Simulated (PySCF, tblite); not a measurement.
# C2HBrF2: metal-cation adducts, part 3 of 4

tblite 0.8.0 and PySCF 2.14.0. Atoms count from 0. Earlier steps stand in the parts before.

## Step 18: Optimising the geometry with GFN2-xTB

This step treats C₂HBrF₂Na+, `FC(F)=CBr.[Na+]`.

Job settings and geometry (Å):

```
{"job": {"kind": "relax", "xc": "GFN2-xTB", "basis": "xTB"}, "charge": 1, "multiplicity": 1}
F     -0.104100     1.385600     1.002600
C     -0.499200     0.426600     0.200800
F     -1.764500     0.424600     0.029800
C      0.318800    -0.472200    -0.339000
Br     2.157300    -0.492900    -0.010400
H     -0.095800    -1.266100    -0.972100
Na     0.902500     0.930600    -2.321300
```

The log of the run:

```text
step      E/eV     max force
  0    -493.06880    1.678
  1    -493.10336    1.035
  2    -493.11313    0.520
  3    -493.12309    0.373
  4    -493.14082    0.396
  5    -493.14872    0.328
  6    -493.15950    0.424
  7    -493.17506    0.653
  8    -493.19791    0.776
  9    -493.22590    0.596
 10    -493.24627    0.408
 11    -493.25672    0.347
 12    -493.26843    0.367
 13    -493.28140    0.500
 14    -493.30065    0.631
 15    -493.32852    0.737
 16    -493.36873    0.819
 17    -493.42457    0.707
 18    -493.48429    0.432
 19    -493.50758    0.475
 20    -493.53309    0.596
 21    -493.54924    0.492
 22    -493.57025    0.450
 23    -493.59494    0.346
 24    -493.60046    0.244
 25    -493.60499    0.267
 26    -493.60855    0.339
 27    -493.61285    0.287
 28    -493.61821    0.228
 29    -493.62554    0.306
 30    -493.63613    0.399
 31    -493.65102    0.406
 32    -493.66824    0.348
 33    -493.68293    0.297
 34    -493.68991    0.552
 35    -493.69343    0.326
 36    -493.69893    0.224
 37    -493.70157    0.210
 38    -493.70637    0.206
 39    -493.71075    0.185
 40    -493.71558    0.193
 41    -493.71869    0.197
 42    -493.72125    0.166
 43    -493.72351    0.113
 44    -493.72479    0.134
 45    -493.72543    0.125
 46    -493.72619    0.090
 47    -493.72731    0.077
 48    -493.72858    0.080
 49    -493.72975    0.099
 50    -493.73080    0.118
 51    -493.73181    0.128
 52    -493.73310    0.136
 53    -493.73508    0.108
 54    -493.73684    0.092
 55    -493.73766    0.116
 56    -493.73815    0.108
 57    -493.73870    0.101
 58    -493.73949    0.067
 59    -493.74016    0.026
 60    -493.74050    0.011
 61    -493.74056    0.006
```

Step by step: (not every step is listed)

| step | energy from step 0 (eV) | largest force (eV/Å) |
| --- | --- | --- |
| 0 | 0.0000 | 1.6776 |
| 1 | -0.0346 | 1.0348 |
| 2 | -0.0443 | 0.5195 |
| 3 | -0.0543 | 0.3731 |
| 4 | -0.0720 | 0.3959 |
| 5 | -0.0799 | 0.3276 |
| 6 | -0.0907 | 0.4237 |
| 7 | -0.1063 | 0.6533 |
| 8 | -0.1291 | 0.7755 |
| 12 | -0.1996 | 0.3666 |
| 16 | -0.2999 | 0.8189 |
| 20 | -0.4643 | 0.5965 |
| 24 | -0.5317 | 0.2436 |
| 28 | -0.5494 | 0.2283 |
| 32 | -0.5994 | 0.3478 |
| 36 | -0.6301 | 0.2238 |
| 40 | -0.6468 | 0.1931 |
| 44 | -0.6560 | 0.1338 |
| 48 | -0.6598 | 0.0797 |
| 52 | -0.6643 | 0.1360 |
| 56 | -0.6694 | 0.1081 |
| 57 | -0.6699 | 0.1009 |
| 58 | -0.6707 | 0.0675 |
| 59 | -0.6714 | 0.0257 |
| 60 | -0.6717 | 0.0110 |
| 61 | -0.6718 | 0.0059 |

Distances of close pairs at the start and the end, largest changes first:

| bond | before (Å) | after (Å) | change (Å) |
| --- | --- | --- | --- |
| C3–Na6 | 2.498 | 3.839 | +1.341 |
| F0–Na6 | 3.503 | 2.719 | -0.784 |
| C1–Na6 | 2.929 | 3.687 | +0.758 |
| Br4–Na6 | 2.990 | 2.880 | -0.110 |
| F0–C1 | 1.311 | 1.345 | +0.034 |
| C1–F2 | 1.277 | 1.299 | +0.022 |
| C3–H5 | 1.097 | 1.079 | -0.018 |
| C3–Br4 | 1.868 | 1.882 | +0.014 |

The end geometry stands in the next job.

## Step 19: Vibrational analysis with GFN2-xTB

Job settings and geometry (Å):

```
{"job": {"kind": "ir", "xc": "GFN2-xTB", "basis": "xTB"}, "charge": 1, "multiplicity": 1}
F     -0.232213     1.500877    -0.328875
C     -0.613649     0.285884     0.104130
F     -1.715529     0.366735     0.787059
C      0.074962    -0.810678    -0.157199
Br     1.656907    -0.700531    -1.169898
H     -0.216859    -1.793379     0.180098
Na     1.961242     2.087460    -1.824779
```

The log of the run:

```text
mode    cm-1     km/mol
  1      40.5     19.49
  2      56.2     18.99
  3     107.5     24.37
  4     160.8      5.48
  5     204.5      7.25
  6     342.1      7.61
  7     493.6      9.27
  8     495.8     23.68
  9     718.2      1.46
 10     740.7     30.58
 11     897.7     98.89
 12    1116.0     48.77
 13    1205.0    160.76
 14    1733.1    160.80
 15    3082.1     48.87
ZPE 68.150  H(298)-E 90.408  G(298)-E -20.083 kJ/mol  S 370.59 J/(mol K)
```

Which atoms move in the most intense modes:

| cm⁻¹ | km/mol | atoms |
| --- | --- | --- |
| 108 | 24.4 | Na6 82 %, Br4 15 % |
| 496 | 23.7 | C1 79 %, C3 10 % |
| 741 | 30.6 | H5 85 %, C3 14 % |
| 898 | 98.9 | F0 40 %, C3 22 %, H5 15 %, F2 13 % |
| 1116 | 48.8 | H5 70 %, C3 15 % |
| 1205 | 160.8 | C1 66 %, F2 20 % |
| 1733 | 160.8 | C1 61 %, C3 35 % |
| 3082 | 48.9 | H5 92 % |

## Step 20: Optimising the geometry at PBE0-D3(BJ)/def2-SVP

This step treats C₂HBrF₂Na+, `FC(F)=CBr.[Na+]`.

Settings changed since step 19:

```diff
@@ -1,2 +1,2 @@
-{"job": {"kind": "ir", "xc": "GFN2-xTB", "basis": "xTB"}, "charge": 1, "multiplicity": 1}
+{"job": {"xc": "PBE0", "basis": "def2-SVP", "d3": "d3bj", "grid": 1, "kind": "geom"}, "charge": 1, "multiplicity": 1}
 F     -0.232213     1.500877    -0.328875
```

The log of the run:

```text
step   0  E = -3011.47239988  max force = 0.020063
step   1  E = -3011.47461183  max force = 0.006186
step   2  E = -3011.47107968  max force = 0.019066
step   3  E = -3011.47438485  max force = 0.005739
step   4  E = -3011.47487012  max force = 0.003974
step   5  E = -3011.47502057  max force = 0.002536
step   6  E = -3011.47536095  max force = 0.003878
step   7  E = -3011.47576077  max force = 0.004280
step   8  E = -3011.47596010  max force = 0.003472
step   9  E = -3011.47608214  max force = 0.001322
step  10  E = -3011.47611248  max force = 0.000487
step  11  E = -3011.47611751  max force = 0.000693
step  12  E = -3011.47595200  max force = 0.003121
step  13  E = -3011.47610142  max force = 0.001523
step  14  E = -3011.47608646  max force = 0.001535
step  15  E = -3011.47612277  max force = 0.000774
step  16  E = -3011.47615275  max force = 0.001115
step  17  E = -3011.47616403  max force = 0.000964
step  18  E = -3011.47616500  max force = 0.000527
step  19  E = -3011.47615740  max force = 0.000740
step  20  E = -3011.47615912  max force = 0.000617
step  21  E = -3011.47616114  max force = 0.000247
optimisation converged
```

It took 3.1 min on 1 thread of Arm Neoverse N1, shared host.

Relaxation path: (the energy doesn't fall at every step)

| step | energy from step 0 (eV) | largest force component (eV/Å) |
| --- | --- | --- |
| 0 | 0.0000 | 1.0317 |
| 1 | -0.0602 | 0.3181 |
| 2 | 0.0359 | 0.9804 |
| 3 | -0.0540 | 0.2951 |
| 4 | -0.0672 | 0.2044 |
| 5 | -0.0713 | 0.1304 |
| 6 | -0.0806 | 0.1994 |
| 7 | -0.0915 | 0.2201 |
| 8 | -0.0969 | 0.1785 |
| 9 | -0.1002 | 0.0680 |
| 10 | -0.1010 | 0.0250 |
| 11 | -0.1012 | 0.0356 |
| 12 | -0.0967 | 0.1605 |
| 13 | -0.1007 | 0.0783 |
| 14 | -0.1003 | 0.0789 |
| 15 | -0.1013 | 0.0398 |
| 16 | -0.1021 | 0.0573 |
| 17 | -0.1024 | 0.0496 |
| 18 | -0.1025 | 0.0271 |
| 19 | -0.1022 | 0.0381 |
| 20 | -0.1023 | 0.0317 |
| 21 | -0.1023 | 0.0127 |

Close pairs (by a distance rule), those that changed most:

| bond | before (Å) | after (Å) | change (Å) |
| --- | --- | --- | --- |
| F0–Na6 | 2.719 | 2.290 | -0.429 |
| Br4–Na6 | 2.880 | 2.960 | +0.080 |
| C1–F2 | 1.299 | 1.285 | -0.014 |
| C3–H5 | 1.079 | 1.090 | +0.011 |
| C3–Br4 | 1.882 | 1.872 | -0.010 |
| C1–C3 | 1.321 | 1.326 | +0.005 |
| F0–C1 | 1.345 | 1.341 | -0.004 |

The final coordinates are the input of the step that follows.

| at the end point | value |
| --- | --- |
| rotational constants (GHz, main isotopes) | 2.585, 1.454, 0.931 |

## Step 21: Single point (C₂HBrF₂Na+): wB97X-D3(BJ)/def2-TZVP

Geometry: PBE0-D3(BJ)/def2-SVP.

Job settings and geometry (Å):

```
{"job": {"kind": "sp", "xc": "wB97X", "basis": "def2-TZVP", "d3": "d3bj", "grid": 2}, "charge": 1, "multiplicity": 1}
F      0.072351     1.529389    -0.217477
C     -0.498038     0.362780     0.118809
F     -1.545393     0.559147     0.836131
C     -0.011031    -0.807910    -0.268526
Br     1.531621    -0.946402    -1.319389
H     -0.492367    -1.743862     0.016200
Na     1.858514     1.983984    -1.576846
```

The log of the run:

```text
coarse grid: 36880 points
cycle   1  E = -3012.7076807399  dE =  1.331e-01  |g| = 7.738e-01  |ddm| = 2.336e+00
cycle   2  E = -3012.7287630331  dE = -2.108e-02  |g| = 7.731e-01  |ddm| = 7.777e-01
cycle   3  E = -3012.8177065068  dE = -8.894e-02  |g| = 8.669e-02  |ddm| = 3.316e-01
cycle   4  E = -3012.8186947405  dE = -9.882e-04  |g| = 2.515e-02  |ddm| = 5.490e-02
cycle   5  E = -3012.8188388584  dE = -1.441e-04  |g| = 7.045e-03  |ddm| = 2.744e-02
cycle   6  E = -3012.8188522088  dE = -1.335e-05  |g| = 3.009e-03  |ddm| = 7.998e-03
cycle   7  E = -3012.8188553482  dE = -3.139e-06  |g| = 8.718e-04  |ddm| = 3.493e-03
final grid: 75384 points
cycle   8  E = -3012.8188692788  dE = -2.411e-06  |g| = 7.586e-04  |ddm| = 2.377e-03
cycle   9  E = -3012.8188693117  dE = -3.293e-08  |g| = 7.560e-04  |ddm| = 8.943e-04
cycle  10  E = -3012.8188694212  dE = -1.095e-07  |g| = 7.776e-05  |ddm| = 4.292e-04
cycle  11  E = -3012.8188694252  dE = -3.941e-09  |g| = 4.307e-05  |ddm| = 1.635e-04
converged SCF energy = -3012.8188694252
```

Wall time 22 s (1 thread of Arm Neoverse N1, shared host).

## Step 22: Relaxing the molecule with GFN2-xTB

This step treats C2HBrF2Rb+, `FC(F)=CBr.[Rb+]`.

Job settings and geometry (Å):

```
{"job": {"kind": "relax", "xc": "GFN2-xTB", "basis": "xTB"}, "charge": 1, "multiplicity": 1}
F     -0.104100     1.385600     1.002600
C     -0.499200     0.426600     0.200800
F     -1.764500     0.424600     0.029800
C      0.318800    -0.472200    -0.339000
Br     2.157300    -0.492900    -0.010400
H     -0.095800    -1.266100    -0.972100
Rb     0.552600     3.666700     2.687500
```

The log of the run:

```text
step      E/eV     max force
  0    -493.57290    2.787
  1    -493.63527    2.153
  2    -493.66589    0.519
  3    -493.67172    0.301
  4    -493.67889    0.302
  5    -493.69434    0.554
  6    -493.70620    0.598
  7    -493.72011    0.477
  8    -493.73727    0.473
  9    -493.76085    0.953
 10    -493.78757    1.009
 11    -493.80548    0.580
 12    -493.81788    0.342
 13    -493.82799    0.433
 14    -493.83999    0.606
 15    -493.85129    0.475
 16    -493.85975    0.327
 17    -493.86569    0.273
 18    -493.87319    0.557
 19    -493.89065    0.913
 20    -493.93176    1.391
 21    -493.96551    1.697
 22    -493.99560    1.671
 23    -494.04200    0.668
 24    -494.07084    0.380
 25    -494.07847    0.360
 26    -494.08363    0.257
 27    -494.08847    0.214
 28    -494.09266    0.224
 29    -494.09556    0.172
 30    -494.09855    0.159
 31    -494.10119    0.159
 32    -494.10377    0.135
 33    -494.10586    0.151
 34    -494.10729    0.135
 35    -494.10805    0.085
 36    -494.10837    0.060
 37    -494.10857    0.054
 38    -494.10876    0.043
 39    -494.10888    0.030
 40    -494.10892    0.012
 41    -494.10893    0.005
```

Step by step: (not every step is listed)

| step | energy from step 0 (eV) | largest force (eV/Å) |
| --- | --- | --- |
| 0 | 0.0000 | 2.7871 |
| 1 | -0.0624 | 2.1534 |
| 2 | -0.0930 | 0.5186 |
| 3 | -0.0988 | 0.3005 |
| 4 | -0.1060 | 0.3025 |
| 5 | -0.1214 | 0.5539 |
| 6 | -0.1333 | 0.5984 |
| 7 | -0.1472 | 0.4769 |
| 8 | -0.1644 | 0.4730 |
| 10 | -0.2147 | 1.0085 |
| 12 | -0.2450 | 0.3420 |
| 14 | -0.2671 | 0.6061 |
| 16 | -0.2869 | 0.3273 |
| 18 | -0.3003 | 0.5568 |
| 20 | -0.3589 | 1.3912 |
| 22 | -0.4227 | 1.6708 |
| 24 | -0.4979 | 0.3802 |
| 26 | -0.5107 | 0.2573 |
| 28 | -0.5198 | 0.2240 |
| 30 | -0.5256 | 0.1587 |
| 32 | -0.5309 | 0.1349 |
| 34 | -0.5344 | 0.1352 |
| 36 | -0.5355 | 0.0598 |
| 37 | -0.5357 | 0.0542 |
| 38 | -0.5359 | 0.0434 |
| 39 | -0.5360 | 0.0297 |
| 40 | -0.5360 | 0.0124 |
| 41 | -0.5360 | 0.0054 |

Close pairs (by a distance rule), those that changed most:

| bond | before (Å) | after (Å) | change (Å) |
| --- | --- | --- | --- |
| Br4–Rb6 | 5.211 | 3.258 | -1.953 |
| F0–Rb6 | 2.911 | 2.615 | -0.296 |
| F0–C1 | 1.311 | 1.356 | +0.045 |
| C1–F2 | 1.277 | 1.300 | +0.023 |
| C3–H5 | 1.097 | 1.080 | -0.017 |
| C3–Br4 | 1.868 | 1.882 | +0.014 |
| C1–C3 | 1.330 | 1.320 | -0.010 |

The final coordinates are the input of the step that follows.

## Step 23: Vibrational analysis with GFN2-xTB

Job settings and geometry (Å):

```
{"job": {"kind": "ir", "xc": "GFN2-xTB", "basis": "xTB"}, "charge": 1, "multiplicity": 1}
F     -0.615100     1.511923     0.999412
C     -0.731693     0.432487     0.187003
F     -1.977761     0.254157    -0.136988
C      0.302073    -0.295982    -0.191687
Br     2.034193     0.146104     0.395315
H      0.212646    -1.156176    -0.837745
Rb     1.340651     2.779961     2.183980
```

The log of the run:

```text
mode    cm-1     km/mol
  1      51.7      8.43
  2      57.2      2.78
  3      69.0      3.91
  4     160.8      5.91
  5     204.2      7.33
  6     342.6      7.70
  7     487.1     21.23
  8     492.1      8.79
  9     717.2      1.09
 10     746.1     31.12
 11     877.4    118.81
 12    1115.5     47.16
 13    1183.5    156.61
 14    1732.4    155.14
 15    3078.6     53.45
ZPE 67.681  H(298)-E 90.100  G(298)-E -23.616 kJ/mol  S 381.41 J/(mol K)
```

Which atoms move in the most intense modes:

| cm⁻¹ | km/mol | atoms |
| --- | --- | --- |
| 487 | 21.2 | C1 78 %, C3 10 % |
| 492 | 8.8 | F2 38 %, F0 34 %, C1 13 %, C3 12 % |
| 746 | 31.1 | H5 84 %, C3 15 % |
| 877 | 118.8 | F0 40 %, C3 21 %, H5 14 %, C1 14 % |
| 1116 | 47.2 | H5 70 %, C3 15 % |
| 1184 | 156.6 | C1 63 %, F2 21 % |
| 1732 | 155.1 | C1 61 %, C3 35 % |
| 3079 | 53.5 | H5 92 % |

## Step 24: Geometry optimisation at PBE0-D3(BJ)/def2-SVP

This step treats C2HBrF2Rb+, `FC(F)=CBr.[Rb+]`.

Settings changed since step 23:

```diff
@@ -1,2 +1,2 @@
-{"job": {"kind": "ir", "xc": "GFN2-xTB", "basis": "xTB"}, "charge": 1, "multiplicity": 1}
+{"job": {"xc": "PBE0", "basis": "def2-SVP", "d3": "d3bj", "grid": 1, "kind": "geom"}, "charge": 1, "multiplicity": 1}
 F     -0.615100     1.511923     0.999412
```

The log of the run:

```text
step   0  E = -2873.46341164  max force = 0.018800
step   1  E = -2873.46767925  max force = 0.003947
step   2  E = -2873.46777224  max force = 0.005998
step   3  E = -2873.46806119  max force = 0.002912
step   4  E = -2873.46822883  max force = 0.001239
step   5  E = -2873.46833399  max force = 0.000527
step   6  E = -2873.46836984  max force = 0.000816
step   7  E = -2873.46840098  max force = 0.000760
step   8  E = -2873.46842220  max force = 0.000745
step   9  E = -2873.46842706  max force = 0.000583
step  10  E = -2873.46842917  max force = 0.000669
step  11  E = -2873.46843302  max force = 0.000485
step  12  E = -2873.46843558  max force = 0.000426
optimisation converged
```

Wall time 2.5 min (1 thread of Arm Neoverse N1, shared host).

Along the way:

| step | energy from step 0 (eV) | largest force component (eV/Å) |
| --- | --- | --- |
| 0 | 0.0000 | 0.9667 |
| 1 | -0.1161 | 0.2030 |
| 2 | -0.1187 | 0.3084 |
| 3 | -0.1265 | 0.1497 |
| 4 | -0.1311 | 0.0637 |
| 5 | -0.1339 | 0.0271 |
| 6 | -0.1349 | 0.0420 |
| 7 | -0.1358 | 0.0391 |
| 8 | -0.1363 | 0.0383 |
| 9 | -0.1365 | 0.0300 |
| 10 | -0.1365 | 0.0344 |
| 11 | -0.1366 | 0.0249 |
| 12 | -0.1367 | 0.0219 |

Close pairs (by a distance rule), those that changed most:

| bond | before (Å) | after (Å) | change (Å) |
| --- | --- | --- | --- |
| Br4–Rb6 | 3.258 | 3.599 | +0.340 |
| F0–Rb6 | 2.615 | 2.859 | +0.245 |
| F0–C1 | 1.356 | 1.331 | -0.025 |
| C3–Br4 | 1.882 | 1.868 | -0.013 |
| C3–H5 | 1.080 | 1.090 | +0.010 |
| C1–F2 | 1.300 | 1.291 | -0.008 |
| C1–C3 | 1.320 | 1.326 | +0.006 |

The next job starts from the end point, and lists it.

| at the end point | value |
| --- | --- |
| point group (found at 0.08 Å tolerance) | C1 |
| rotational constants (GHz, main isotopes) | 1.471, 0.737, 0.491 |

## Step 25: Single point (C2HBrF2Rb+): wB97X-D3(BJ)/def2-TZVP

Geometry: PBE0-D3(BJ)/def2-SVP.

Job settings and geometry (Å):

```
{"job": {"kind": "sp", "xc": "wB97X", "basis": "def2-TZVP", "d3": "d3bj", "grid": 2}, "charge": 1, "multiplicity": 1}
F     -0.688025     1.406527     1.017240
C     -0.729018     0.382322     0.167812
F     -1.938003     0.159960    -0.227914
C      0.345911    -0.298908    -0.206232
Br     2.056518     0.100146     0.430201
H      0.266204    -1.130367    -0.906114
Rb     1.251121     3.052573     2.323421
```

The log of the run:

```text
coarse grid: 38856 points
cycle   1  E = -2874.5483011330  dE = -2.654e+00  |g| = 8.098e-01  |ddm| = 3.113e+00
cycle   2  E = -2874.5756684674  dE = -2.737e-02  |g| = 7.842e-01  |ddm| = 8.653e-01
cycle   3  E = -2874.6669786753  dE = -9.131e-02  |g| = 9.643e-02  |ddm| = 3.459e-01
cycle   4  E = -2874.6681843449  dE = -1.206e-03  |g| = 2.880e-02  |ddm| = 6.364e-02
cycle   5  E = -2874.6683364549  dE = -1.521e-04  |g| = 7.174e-03  |ddm| = 2.529e-02
cycle   6  E = -2874.6683516755  dE = -1.522e-05  |g| = 3.201e-03  |ddm| = 8.917e-03
cycle   7  E = -2874.6683552808  dE = -3.605e-06  |g| = 9.887e-04  |ddm| = 3.946e-03
final grid: 78120 points
cycle   8  E = -2874.6683111581  dE = -4.135e-06  |g| = 9.158e-04  |ddm| = 4.464e-03
cycle   9  E = -2874.6683111980  dE = -3.989e-08  |g| = 8.627e-04  |ddm| = 1.113e-03
cycle  10  E = -2874.6683113586  dE = -1.606e-07  |g| = 9.535e-05  |ddm| = 5.411e-04
cycle  11  E = -2874.6683113628  dE = -4.164e-09  |g| = 5.090e-05  |ddm| = 1.547e-04
converged SCF energy = -2874.6683113628
```

Wall time 23 s (1 thread of Arm Neoverse N1, shared host); peak memory 0.86 GiB.

[end of part 3 of 4]
